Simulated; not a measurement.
# WC3: which structure is lowest, part 3 of 3

Which of 2 starting structures gives the lowest energy for WC3? Each is relaxed alike.

DFT PBE, scalar-relativistic, plane waves, PAW. Earlier steps stand in the parts before.

## Step 7: Probe: one point at the start (candidate B)

Input file input.yaml:

```yaml
crystal:
  lattice:
    - [3.3574211778, 0.0, 0.0]
    - [0.0, 3.3574211778, 0.0]
    - [0.0, 0.0, 3.3574211778]
  atoms:
    - { symbol: W, position: [0.0, 0.0, 0.0] }
    - { symbol: C, position: [0.0, 0.5, 0.5] }
    - { symbol: C, position: [0.5, 0.0, 0.5] }
    - { symbol: C, position: [0.5, 0.5, 0.0] }
basis:
  ecutwfc: 420
kpoints:
  mp_grid: { grid: [6, 6, 6] }
hamiltonian:
  xc: pbe
scf:
  occupations: { method: gaussian, width: 0.1 }
  lower_state_search: "off"
output:
  forces: true
  stress: true
  eigenvalues: true
```

Run with:

```sh
dft run input.yaml --threads 1 --pin off --max-ram 2560MiB --backend cpu --events-out ev --progress --plain --runs-dir out
```

Output, shortened:

```text
[...]
SCF converged after 6 iterations
Free energy (F): -11127.344100 eV
[...]
E sigma→0 (E₀):  -11127.338687 eV
Entropy (-TS):   -0.010827 eV (-2.707 meV/atom)
Fermi energy:    15.558616 eV
[...]
--- Forces (eV/Å), atoms counted from 1 ---
  atom   1  W     -0.00000000     0.00000000    -0.00000000
  atom   2  C      0.00000000    -0.00000000    -0.00000000
  atom   3  C      0.00000000    -0.00000000     0.00000000
[...]
--- Stress (GPa, compression-positive) ---
      -22.800374       0.000000       0.000000
        0.000000     -22.800374       0.000000
        0.000000       0.000000     -22.800374
  P = ⅓ Tr σ = -22.8004 GPa (-228.004 kbar)
--- Band table (eV; the first three rows and the last of 20) ---
  k-point 0: bands = ["-59.7977", "-23.9130", "-23.9130", "-23.9130", "-0.6013", "7.0528", "7.0528", "10.8365", "10.8365", "10.8365", "15.2472", "15.2472", "15.2472", "16.0757", "16.0757", "16.0757", "16.5733"]
[...]
```

It took 2.5 s on 1 thread of an x86-64 CPU, shared host; peak memory 0.3 GiB.

The probe gives pressure -22.8 GPa, largest force 0.00 eV/Å, gap on this mesh none (metal). Stress or forces are large, so a loose relaxation on a coarse mesh comes first.

## Step 8: Coarse relaxation (candidate B)

input.yaml, as its differences from that of step 7:

```diff
@@ -23 +23,6 @@
   eigenvalues: true
+relax:
+  adjacent_minimum: "off"
+  f_tol: 0.04
+  max_steps: 70
+  cell: { stress_tol: 0.4 }
```

Run with:

```sh
dft run input.yaml --threads 1 --pin off --max-ram 2560MiB --backend cpu --events-out ev --progress --plain --runs-dir out
```

Output:

```text
Warning: RAYON_NUM_THREADS=1 ignored (pool sized by the plan → 1); use --threads N
Engine: dft, x86_64-unknown-linux-gnu
Pseudopotentials: kind: paw
Pseudopotential: W, paw, valence charge 14, recommended cutoff 420 eV (normal), W.paw
Pseudopotential: C, paw, valence charge 4, recommended cutoff 420 eV (normal), C.paw
Functional definition: PBE
  parameter kappa = 0.804
  parameter beta = 0.06672455060314922
  exchange = pbe_x(kappa = kappa, mu = beta*pi^2/3)
  correlation = pbe_c(beta = beta)
Crystal: 4 atoms, lattice volume = 37.846 Å³
Basis set: ecut = 420 eV, 739 PW (Γ), exchange–correlation on 48×48×48 points (8 copies of the dense FFT grid, shifted against one another)
Bands: 17, of which v1, the nominal top of the filled ones, is band 13 counted from 1 (12 counted from 0)
Symmetry: 48 space group operations
Space group: Pm-3m (ITA 221), of the structure as read, at distance tolerance 3.4e-5 Å
k-points: 20 of 216
Non-local potential: W, projectors of the file, l = 0: 3, l = 1: 2, l = 2: 2, l = 3: 1
Non-local potential: C, projectors of the file, l = 0: 2, l = 1: 2, l = 2: 1
PAW form: soft (Blöchl's): semilocal exchange-correlation on the pseudo side does not see the compensation charge
PAW one-centre angular grid: W, 590 points (default); XC on 64 Gauss nodes
PAW one-centre angular grid: C, 110 points (default); XC on 64 Gauss nodes
Initial density: superposition of atomic densities (neutral atoms: chi_scale 0, normalization atom), corrected by the library's trained network
Initial wavefunctions: pseudopotential atomic-orbital guess
Functional: x = pbe(κ = 0.804, μ = 0.2195149727645171), c = pbe(β = 0.06672455060314922)
SCF iter   1: F=—  HF=-11127.343570 eV  |F-HF|=—  |Δ(HF+E_count)|=         —  Δρ=6.15e-3  dr2=1.80e-2  ethr=1.77e-3  ⟨swp⟩=5.1  Hψ=1629  notcnv=0
preconditioner: auto → none  [metal: Δε(μ)=0.046 eV  Ē_g=7.984 eV  σ=0.100 eV  W_gap=0.25  n_scr=6 (ndim 8)  ℏωp=25.6 eV  f_vac=0.000  D(μ)=2.58/eV (n_scr^D=26)  sad-step TF]
SCF iter   2: F=—  HF=-11127.344335 eV  |F-HF|=—  |Δ(HF+E_count)|=   7.65e-4  Δρ=3.80e-3  dr2=7.90e-3  ethr=6.92e-5  ⟨swp⟩=1.1  Hψ=501  notcnv=0
SCF iter   3: F=—  HF=-11127.344044 eV  |F-HF|=—  |Δ(HF+E_count)|=   2.91e-4  Δρ=3.14e-4  dr2=1.27e-5  ethr=3.04e-5  ⟨swp⟩=2.3  Hψ=460  notcnv=0
SCF iter   4: F=—  HF=-11127.344100 eV  |F-HF|=—  |Δ(HF+E_count)|=   5.53e-5  Δρ=3.84e-5  dr2=3.74e-7  ethr=4.88e-8  ⟨swp⟩=2.0  Hψ=556  notcnv=0
iter 5 did not close the SCF: its close was put off for the readings that it lacked (scf_convergence_deferred on its scf_iter line)
SCF iter   5: F=-11127.344100 eV  HF=-11127.344100 eV  |F-HF|=1.23e-8  |Δ(HF+E_count)|=   9.13e-8  Δρ=6.67e-6  dr2=1.52e-8  ethr=1.44e-9  ⟨swp⟩=2.4  Hψ=546  notcnv=0
SCF iter   6: F=-11127.344100 eV  HF=-11127.344100 eV  |F-HF|=1.78e-10  |Δ(HF+E_count)|=   3.24e-9  Δρ=8.21e-7  dr2=2.62e-10  ethr=5.84e-11  ⟨swp⟩=3.0  Hψ=1241  notcnv=0
SCF 1 converged in 6 iterations: F = -11127.344100 eV  dr2 = 2.62e-10
relax step   1: F+E_penalty+E_count = -11127.34409983 eV  Δ(F+E_penalty+E_count) = +0.000e0 eV  max|allowed force component| = 3.353e-30 eV/Å  Δτ_max = 0.0000 Å  P = -22.800 GPa  Ω = 37.846 Å³  (6 SCF iters, dr2 threshold 1.00e-7 eV, accepted)
Crystal: 4 atoms, lattice volume = 33.523 Å³
Basis set: ecut = 420 eV, 691 PW (Γ), exchange–correlation on 48×48×48 points (8 copies of the dense FFT grid, shifted against one another)
Initial density: handed on by an earlier stage of this run
Initial wavefunctions: those handed on with the density
iter 1 solved again at ethr=5.30e-4 eV; its pass at ethr=3.10e-3 eV (dr2=1.38e-1 eV) is discarded
SCF iter   1: F=—  HF=-11127.647996 eV  |F-HF|=—  |Δ(HF+E_count)|=         —  Δρ=1.87e-2  dr2=1.41e-1  ethr=5.30e-4  ⟨swp⟩=1.0  Hψ=2243  notcnv=0
preconditioner: auto → none  [metal: Δε(μ)=0.078 eV  Ē_g=8.893 eV  σ=0.100 eV  W_gap=0.42  n_scr=6 (ndim 8)  ℏωp=27.2 eV  f_vac=0.000  D(μ)=2.04/eV (n_scr^D=18)]
SCF iter   2: F=—  HF=-11127.623809 eV  |F-HF|=—  |Δ(HF+E_count)|=   2.42e-2  Δρ=4.86e-3  dr2=8.31e-3  ethr=5.30e-4  ⟨swp⟩=2.4  Hψ=492  notcnv=0
SCF iter   3: F=—  HF=-11127.622622 eV  |F-HF|=—  |Δ(HF+E_count)|=   1.19e-3  Δρ=9.46e-4  dr2=2.00e-4  ethr=3.20e-5  ⟨swp⟩=1.9  Hψ=414  notcnv=0
SCF iter   4: F=—  HF=-11127.622661 eV  |F-HF|=—  |Δ(HF+E_count)|=   3.88e-5  Δρ=1.47e-4  dr2=3.61e-6  ethr=7.68e-7  ⟨swp⟩=2.2  Hψ=490  notcnv=0
iter 5 did not close the SCF: its close was put off for the readings that it lacked (scf_convergence_deferred on its scf_iter line)
SCF iter   5: F=-11127.622662 eV  HF=-11127.622662 eV  |F-HF|=4.53e-8  |Δ(HF+E_count)|=   8.25e-7  Δρ=1.95e-5  dr2=7.96e-8  ethr=1.39e-8  ⟨swp⟩=2.2  Hψ=494  notcnv=0
SCF iter   6: F=-11127.622662 eV  HF=-11127.622662 eV  |F-HF|=4.73e-11  |Δ(HF+E_count)|=   1.62e-9  Δρ=2.04e-6  dr2=4.82e-10  ethr=3.06e-10  ⟨swp⟩=2.2  Hψ=1108  notcnv=0
the search or the solves at the SCF's close seem to have found levels that the self-consistency loop had missed (the run counts 3). By its estimate they hold under 1e-12 electrons; where the run keeps them, the occupations were computed again with them
SCF 2 converged in 6 iterations: F = -11127.622662 eV  dr2 = 4.82e-10
relax step   2: F+E_penalty+E_count = -11127.62266177 eV  Δ(F+E_penalty+E_count) = -2.786e-1 eV  max|allowed force component| = 9.244e-31 eV/Å  Δτ_max = 0.0000 Å  P = +6.193 GPa  Ω = 33.523 Å³  energy of the carried Pulay correction = +1.097e-2 eV  (6 SCF iters, dr2 threshold 4.00e-7 eV, accepted)
Crystal: 4 atoms, lattice volume = 34.361 Å³
iter 1 solved again at ethr=2.23e-5 eV; its pass at ethr=3.10e-3 eV (dr2=5.80e-3 eV) is discarded
SCF iter   1: F=—  HF=-11127.634376 eV  |F-HF|=—  |Δ(HF+E_count)|=         —  Δρ=3.82e-3  dr2=5.67e-3  ethr=2.23e-5  ⟨swp⟩=1.2  Hψ=2018  notcnv=0
preconditioner: auto → none  [metal: Δε(μ)=0.089 eV  Ē_g=8.682 eV  σ=0.100 eV  W_gap=0.42  n_scr=6 (ndim 8)  ℏωp=26.9 eV  f_vac=0.000  D(μ)=2.11/eV (n_scr^D=18)]
SCF iter   2: F=—  HF=-11127.633311 eV  |F-HF|=—  |Δ(HF+E_count)|=   1.07e-3  Δρ=9.61e-4  dr2=2.90e-4  ethr=2.18e-5  ⟨swp⟩=2.0  Hψ=425  notcnv=0
SCF iter   3: F=—  HF=-11127.633252 eV  |F-HF|=—  |Δ(HF+E_count)|=   5.86e-5  Δρ=1.89e-4  dr2=7.80e-6  ethr=1.12e-6  ⟨swp⟩=2.1  Hψ=457  notcnv=0
iter 4 did not close the SCF: its close was put off for the readings that it lacked (scf_convergence_deferred on its scf_iter line)
SCF iter   4: F=-11127.633255 eV  HF=-11127.633254 eV  |F-HF|=1.38e-7  |Δ(HF+E_count)|=   2.27e-6  Δρ=4.21e-5  dr2=1.56e-7  ethr=3.00e-8  ⟨swp⟩=2.0  Hψ=487  notcnv=0
iter 5 did not close the SCF: its close was put off for the readings that it lacked (scf_convergence_deferred on its scf_iter line)
SCF iter   5: F=-11127.633255 eV  HF=-11127.633255 eV  |F-HF|=2.38e-10  |Δ(HF+E_count)|=   1.53e-7  Δρ=2.90e-6  dr2=1.25e-9  ethr=6.00e-10  ⟨swp⟩=2.2  Hψ=515  notcnv=0
SCF iter   6: F=-11127.633255 eV  HF=-11127.633255 eV  |F-HF|=7.28e-12  |Δ(HF+E_count)|=  1.55e-10  Δρ=5.42e-7  dr2=2.63e-11  ethr=4.80e-12  ⟨swp⟩=1.1  Hψ=968  notcnv=0
the search or the solves at the SCF's close seem to have found levels that the self-consistency loop had missed (the run counts 1). By its estimate they hold under 1e-12 electrons; where the run keeps them, the occupations were computed again with them
SCF 3 converged in 6 iterations: F = -11127.633255 eV  dr2 = 2.63e-11
relax step   3: F+E_penalty+E_count = -11127.63325463 eV  Δ(F+E_penalty+E_count) = -1.059e-2 eV  max|allowed force component| = 1.939e-30 eV/Å  Δτ_max = 0.0000 Å  P = -1.113 GPa  Ω = 34.361 Å³  energy of the carried Pulay correction = +8.739e-3 eV  (6 SCF iters, dr2 threshold 4.00e-7 eV, accepted)
Crystal: 4 atoms, lattice volume = 34.231 Å³
iter 1 solved again at ethr=5.54e-7 eV; its pass at ethr=3.10e-3 eV (dr2=1.44e-4 eV) is discarded
SCF iter   1: F=—  HF=-11127.634109 eV  |F-HF|=—  |Δ(HF+E_count)|=         —  Δρ=5.89e-4  dr2=1.39e-4  ethr=5.54e-7  ⟨swp⟩=2.4  Hψ=2013  notcnv=0
preconditioner: auto → none  [metal: Δε(μ)=0.071 eV  Ē_g=8.717 eV  σ=0.100 eV  W_gap=0.37  n_scr=6 (ndim 8)  ℏωp=26.9 eV  f_vac=0.000  D(μ)=2.11/eV (n_scr^D=18)]
SCF iter   2: F=—  HF=-11127.634072 eV  |F-HF|=—  |Δ(HF+E_count)|=   3.66e-5  Δρ=1.46e-4  dr2=6.97e-6  ethr=5.34e-7  ⟨swp⟩=1.9  Hψ=432  notcnv=0
iter 3 did not close the SCF: its close was put off for the readings that it lacked (scf_convergence_deferred on its scf_iter line)
SCF iter   3: F=-11127.634071 eV  HF=-11127.634071 eV  |F-HF|=4.08e-8  |Δ(HF+E_count)|=   1.16e-6  Δρ=3.05e-5  dr2=2.24e-7  ethr=2.68e-8  ⟨swp⟩=2.0  Hψ=438  notcnv=0
iter 4 did not close the SCF: its close was put off for the readings that it lacked (scf_convergence_deferred on its scf_iter line)
SCF iter   4: F=-11127.634071 eV  HF=-11127.634071 eV  |F-HF|=1.63e-9  |Δ(HF+E_count)|=   4.87e-8  Δρ=6.31e-6  dr2=4.30e-9  ethr=8.61e-10  ⟨swp⟩=2.0  Hψ=472  notcnv=0
iter 5 did not close the SCF: its close was put off for the readings that it lacked (scf_convergence_deferred on its scf_iter line)
SCF iter   5: F=-11127.634071 eV  HF=-11127.634071 eV  |F-HF|=1.46e-11  |Δ(HF+E_count)|=   2.78e-9  Δρ=5.68e-7  dr2=4.54e-11  ethr=1.65e-11  ⟨swp⟩=2.5  Hψ=532  notcnv=0
SCF iter   6: F=-11127.634071 eV  HF=-11127.634071 eV  |F-HF|=3.64e-12  |Δ(HF+E_count)|=  7.28e-12  Δρ=7.76e-8  dr2=8.30e-13  ethr=1.00e-12  ⟨swp⟩=1.0  Hψ=760  notcnv=0
SCF 4 converged in 6 iterations: F = -11127.634071 eV  dr2 = 8.30e-13
relax step   4: F+E_penalty+E_count = -11127.63407108 eV  Δ(F+E_penalty+E_count) = -8.165e-4 eV  max|allowed force component| = 2.975e-30 eV/Å  Δτ_max = 0.0000 Å  P = -0.046 GPa  Ω = 34.231 Å³  energy of the carried Pulay correction = +9.083e-3 eV  (6 SCF iters, dr2 threshold 4.00e-7 eV, accepted)
Initial wavefunctions: pseudopotential atomic-orbital guess (no wavefunctions were taken with the density)
iter 1 solved again at ethr=3.83e-8 eV; its pass at ethr=3.10e-3 eV (dr2=9.95e-6 eV) is discarded
SCF iter   1: F=—  HF=-11127.627357 eV  |F-HF|=—  |Δ(HF+E_count)|=         —  Δρ=4.28e-4  dr2=1.13e-5  ethr=3.83e-8  ⟨swp⟩=3.4  Hψ=2527  notcnv=0
preconditioner: auto → none  [metal: Δε(μ)=0.078 eV  Ē_g=8.716 eV  σ=0.100 eV  W_gap=0.40  n_scr=6 (ndim 8)  ℏωp=26.9 eV  f_vac=0.000  D(μ)=2.10/eV (n_scr^D=18)]
SCF iter   2: F=—  HF=-11127.627356 eV  |F-HF|=—  |Δ(HF+E_count)|=   1.10e-6  Δρ=2.09e-4  dr2=1.83e-6  ethr=3.83e-8  ⟨swp⟩=2.6  Hψ=519  notcnv=0
SCF iter   3: F=—  HF=-11127.627360 eV  |F-HF|=—  |Δ(HF+E_count)|=   4.33e-6  Δρ=3.59e-5  dr2=6.42e-8  ethr=7.02e-9  ⟨swp⟩=2.0  Hψ=499  notcnv=0
iter 4 did not close the SCF: its close was put off for the readings that it lacked (scf_convergence_deferred on its scf_iter line)
SCF iter   4: F=-11127.627360 eV  HF=-11127.627360 eV  |F-HF|=5.20e-10  |Δ(HF+E_count)|=   1.57e-7  Δρ=2.95e-6  dr2=7.60e-10  ethr=2.47e-10  ⟨swp⟩=2.0  Hψ=509  notcnv=0
iter 5 did not close the SCF: its close was put off for the readings that it lacked (scf_convergence_deferred on its scf_iter line)
SCF iter   5: F=-11127.627360 eV  HF=-11127.627360 eV  |F-HF|=1.82e-11  |Δ(HF+E_count)|=  7.13e-10  Δρ=3.35e-7  dr2=3.53e-11  ethr=2.92e-12  ⟨swp⟩=2.1  Hψ=576  notcnv=0
SCF iter   6: F=-11127.627360 eV  HF=-11127.627360 eV  |F-HF|=1.82e-12  |Δ(HF+E_count)|=    0.00e0  Δρ=2.41e-8  dr2=6.85e-14  ethr=1.00e-12  ⟨swp⟩=2.0  Hψ=877  notcnv=0
SCF 5 converged in 6 iterations: F = -11127.627360 eV  dr2 = 6.85e-14
relax step   5: F+E_penalty+E_count = -11127.62736010 eV  Δ(F+E_penalty+E_count) = +6.711e-3 eV  max|allowed force component| = 4.717e-30 eV/Å  Δτ_max = 0.0000 Å  P = -0.272 GPa  Ω = 34.231 Å³  stress off target by 2.72e-1 GPa  SCF on the basis re-selected at this cell (its energy is not comparable with the rows above)  (6 SCF iters)
basis re-selected at this cell: Δ(F+E_penalty+E_count) = +6.711e-3 eV, ΔP = -0.226 GPa vs the last step (what re-selecting the basis moved, of the pressure what is left beyond the Pulay correction that the steps carried, after the strain that the cell walked since its last selection, with what the two solves' SCF thresholds leave and, on support functions, any second-order correction that the steps lacked; it is no measure of the basis error at this ecutwfc). This SCF's stress stands 2.72e-1 GPa from its target on what of the cell is left free (relax.cell.stress_tol is 4.00e-1 GPa) and its largest allowed force component is 4.72e-30 eV/Å (relax.f_tol is 4.00e-2 eV/Å): within both
SCF converged after 6 iterations
Free energy (F): -11127.627360 eV
Harris-Foulkes:  -11127.627360 eV  (|F-HF|=1.82e-12)
Internal energy: -11127.616851 eV  (E = F + TS)
E sigma→0 (E₀):  -11127.622106 eV
Entropy (-TS):   -0.010509 eV (-2.627 meV/atom)
Fermi energy:    17.615937 eV
--- Per-component energies (eV) ---
  E_band       = -47.172541
  E_kinetic    = 700.910476
  E_local      = -830.414606  (includes V_loc(G=0)·N_el)
  E_nonlocal   = 83.016262
  E_hartree    = 276.775749
  E_xc         = -408.862785
  E_vxc        = -414.634608  (∫ρ·V_xc dr)
  E_paw        = -8855.897096  (= ΣΔE_a)
  E_vpaw       = -139.601544  (= ΣTr[D̂ρ^β])
  E_aug_tail   = -0.000018  (compensation charges beyond the density's cutoff)
  E_ewald      = -2093.144833
  E_smearing   = -0.010509  (= −TS)
  E_closure    = -0.000000  (closes the sum)
  Σ components = -11127.627360   (vs F -11127.627360, Δ=0.00e0)
--- Forces (eV/Å), atoms counted from 1 ---
  atom   1  W      0.00000000     0.00000000    -0.00000000
  atom   2  C     -0.00000000     0.00000000     0.00000000
  atom   3  C     -0.00000000    -0.00000000    -0.00000000
  atom   4  C      0.00000000    -0.00000000     0.00000000
  max |Σ_I F_I| component: 4.27e-30 eV/Å
--- Stress (GPa, compression-positive) ---
       -0.271500       0.000000      -0.000000
        0.000000      -0.271500      -0.000000
       -0.000000      -0.000000      -0.271500
  P = ⅓ Tr σ = -0.2715 GPa (-2.715 kbar)
--- Band table (eV; the first three rows and the last of 20) ---
  k-point 0: bands = ["-57.6534", "-21.8202", "-21.8202", "-21.8202", "0.4070", "8.6785", "8.6785", "12.3859", "12.3859", "12.3859", "17.2676", "17.2676", "17.2676", "18.0267", "18.0267", "18.0267", "19.1644"]
  k-point 1: bands = ["-57.6517", "-21.8731", "-21.8144", "-21.8144", "0.8162", "7.7435", "8.9771", "12.0836", "12.0836", "13.0397", "15.7599", "16.1230", "16.1230", "17.3376", "19.4497", "20.1640", "20.1640"]
  k-point 2: bands = ["-57.6485", "-21.9774", "-21.8027", "-21.8027", "1.9677", "5.7681", "9.8666", "11.4362", "11.4362", "13.3251", "14.7852", "15.9218", "15.9218", "17.4828", "19.8485", "20.1055", "20.3472"]
  k-point 19: bands = ["-57.6338", "-21.9736", "-21.9736", "-21.9736", "6.0009", "6.0009", "6.0009", "9.5430", "11.5508", "11.5508", "11.5508", "19.1446", "19.1446", "21.6400", "21.6400", "21.6400", "21.7343"]
--- Relaxed structure (4 steps of the walk, 4 accepted, 1 SCFs on fresh bases) ---
  F+E_penalty+E_count = -11127.62736010 eV   max|allowed force component| = 4.717e-30 eV/Å   (the final SCF, on the basis selected at the relaxed cell)
  cell:  # Å, volume = 34.2306 Å³
    - [3.2469190624230215, 7.703719777548942e-34, 8.666684749742561e-34]
    - [3.851859888774472e-34, 3.2469190624230215, 0.0]
    - [8.666684749742561e-34, 0.0, 3.2469190624230215]
  atoms:
    - { symbol: W, position: [7.91734017833556e-36, 7.46918884748687e-36, -5.975351077989157e-37] }
    - { symbol: C, position: [1.1203783271227943e-35, 0.49999999999999994, 0.49999999999999994] }
    - { symbol: C, position: [0.49999999999999994, 2.98767553901767e-37, 0.49999999999999994] }
    - { symbol: C, position: [0.49999999999999994, 0.49999999999999994, -5.975351077993217e-37] }
```

It took 13 s on 1 thread of an x86-64 CPU, shared host; peak memory 0.32 GiB.

Step by step:

```csv
step,energy from step 1 (eV/cell),largest force component (eV/Å),pressure (GPa),volume (Å³)
1,0.0000,0.0000,-22.80,37.85
2,-0.2786,0.0000,6.19,33.52
3,-0.2892,0.0000,-1.11,34.36
4,-0.2900,0.0000,-0.05,34.23
5,-0.2833,0.0000,-0.27,34.23
```

Step 1 is the start. Step 5 repeats the geometry before it on a plane-wave basis chosen anew for that cell, so its energy need not be comparable with the rows above.

|  | before | after | change |
| --- | --- | --- | --- |
| a (Å) | 3.357 | 3.247 | -3.3 % |
| b (Å) | 3.357 | 3.247 | -3.3 % |
| c (Å) | 3.357 | 3.247 | -3.3 % |
| volume (Å³/atom) | 9.46 | 8.56 | -9.6 % |
| shortest distance (Å) | 2.374 | 2.296 | -3.3 % |
| space group (0.01 Å) | Pm-3m | Pm-3m | same |

The run keeps the 48 symmetry operations of the start, so it could not have lowered the symmetry.

## Step 9: The relaxation (candidate B)

Input file input.yaml:

```yaml
crystal:
  lattice:
    - [3.2469190624, 0.0, 0.0]
    - [0.0, 3.2469190624, 0.0]
    - [0.0, 0.0, 3.2469190624]
  atoms:
    - { symbol: W, position: [0.0, 0.0, 0.0] }
    - { symbol: C, position: [0.0, 0.5, 0.5] }
    - { symbol: C, position: [0.5, 0.0, 0.5] }
    - { symbol: C, position: [0.5, 0.5, 0.0] }
basis:
  ecutwfc: 420
kpoints:
  mp_grid: { grid: [14, 14, 14] }
hamiltonian:
  xc: pbe
scf:
  occupations: { method: gaussian, width: 0.1 }
output:
  forces: true
  stress: true
  eigenvalues: true
relax:
  adjacent_minimum: "off"
  f_tol: 0.01
  max_steps: 80
  cell: { stress_tol: 0.05 }
```

Run with:

```sh
dft run input.yaml --threads 1 --pin off --max-ram 2560MiB --backend cpu --events-out ev --progress --plain --runs-dir out
```

Output, shortened:

```text
Warning: RAYON_NUM_THREADS=1 ignored (pool sized by the plan → 1); use --threads N
[...]
Pseudopotentials: kind: paw
Pseudopotential: W, paw, valence charge 14, recommended cutoff 420 eV (normal), W.paw
Pseudopotential: C, paw, valence charge 4, recommended cutoff 420 eV (normal), C.paw
Functional definition: PBE
[...]
Crystal: 4 atoms, lattice volume = 34.231 Å³
[...]
  cell:  # Å, volume = 34.3247 Å³
    - [3.249892971114704, -3.209883240645393e-35, 1.6049416203226965e-35]
    - [-3.209883240645393e-35, 3.249892971114704, 0.0]
    - [-1.6049416203226965e-35, 0.0, 3.249892971114704]
  atoms:
    - { symbol: W, position: [4.942967747204589e-36, 6.1787096840057355e-37, 6.796580652406309e-36] }
    - { symbol: C, position: [-3.954374197763671e-35, 0.5, 0.5] }
    - { symbol: C, position: [0.5, -4.325096778804013e-36, 0.5] }
    - { symbol: C, position: [0.5, 0.5, -6.17870968400574e-37] }
```

It took 31 s on 1 thread of an x86-64 CPU, shared host; peak memory 0.39 GiB.

The steps of the relaxation:

| step | E - E(step 1) (eV/cell) | largest force component (eV/Å) | pressure (GPa) | volume (Å³) |
| --- | --- | --- | --- | --- |
| 1 | 0.0000 | 0.0000 | 0.77 | 34.23 |
| 2 | 0.0001 | 0.0000 | -0.03 | 34.32 |
| 3 | -0.0002 | 0.0000 | -0.02 | 34.32 |

Step 1 is the start. Step 3 repeats the geometry before it on a plane-wave basis chosen anew for that cell, so its energy need not be comparable with the rows above.

|  | before | after | change |
| --- | --- | --- | --- |
| a (Å) | 3.247 | 3.250 | +0.1 % |
| b (Å) | 3.247 | 3.250 | +0.1 % |
| c (Å) | 3.247 | 3.250 | +0.1 % |
| volume (Å³/atom) | 8.56 | 8.58 | +0.3 % |
| shortest distance (Å) | 2.296 | 2.298 | +0.1 % |
| space group (0.01 Å) | Pm-3m | Pm-3m | same |

Forces and stress were held to the start's 48 operations: a distortion of lower symmetry was not tested.

## Step 10: What came out

The summary covers parts 1 to 3.

Formation energies count from the elements, computed with the same settings in runs not shown here.

Rows marked E are candidates relaxed earlier by the same steps.

| candidate | start | space group at the end | atoms | volume (Å³/atom) | energy above the lowest (meV/atom) | gap on the mesh (eV) | formation energy (eV/atom) |
| --- | --- | --- | --- | --- | --- | --- | --- |
| A | Ni3Sn (D0_19) type (P6_3/mmc, No. 194) | P6_3/mmc | 8 | 9.25 | 0.0 | 0.00 | +1.611 |
| E1 | A15 type (Pm-3n, No. 223) | Pm-3n | 8 | 8.45 | 495.7 | 0.00 | +2.107 |
| E2 | TiAl3 (D0_22) type (I4/mmm, No. 139) | I4/mmm | 4 | 8.65 | 612.4 | 0.00 | +2.224 |
| B | Cu3Au (L1_2) type (Pm-3m, No. 221) | Pm-3m | 4 | 8.58 | 892.0 | 0.00 | +2.503 |

What this shows: A (P6_3/mmc) is lowest, 496 meV/atom under E1. The ranking holds among these candidates alone. The lowest formation energy here, +1.61 eV/atom, is positive, so the elements lie lower than the structures tried; another structure of the compound can lie lower. Spin-orbit coupling is left out for W.
